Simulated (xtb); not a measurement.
# singlet C2H4NOSi−, step by step, part 2 of 2

xtb 6.7.1. The steps go on from the part before.

## 4. Outcome

This closing draws on all 2 parts.

| quantity | value |
| --- | --- |
| run 1, GFN2-xTB: total energy at the end | -15.22128 Eh |
| run 1, GFN2-xTB: HOMO energy | -2.75 eV |
| run 1, GFN2-xTB: LUMO energy | 0.04 eV |
| run 1, GFN2-xTB: HOMO–LUMO gap | 2.79 eV |
| run 1, GFN2-xTB: dispersion energy | -17.77 kJ/mol |
| run 1, GFN2-xTB: mean polarisability (D4 model) | 75.6 bohr³ |
| anion: total energy | -15.22128 Eh |
| anion: HOMO energy | -2.75 eV |
| anion: LUMO energy | 0.04 eV |
| anion: HOMO–LUMO gap | 2.79 eV |
| anion: dispersion energy | -17.77 kJ/mol |
| anion: mean polarisability (D4 model) | 75.6 bohr³ |
| anion: lowest harmonic wavenumber | 43 cm⁻¹ |
| anion: highest harmonic wavenumber | 2960 cm⁻¹ |
| anion: zero-point energy | 147.1 kJ/mol |

The optimisation (run 1, GFN2-xTB) took 37 steps and changed the energy by -0.404 eV. All 21 modes (anion) are real, so the shape is a minimum at this level. Mulliken charges (anion) run from -0.47 on O5 to +0.27 on C4.

Time and hardware: of two timed runs behind this (inputs of 9 atoms), the shorter took 0.12 s of wall time and the longer 0.16 s, on one thread of Arm Neoverse V2. Launch command of the longer: `xtb mol.coord --gfn 2 --hess --etemp 50 -I detailed.inp -v --norestart > xtb.out`. The hosts were shared with other jobs.
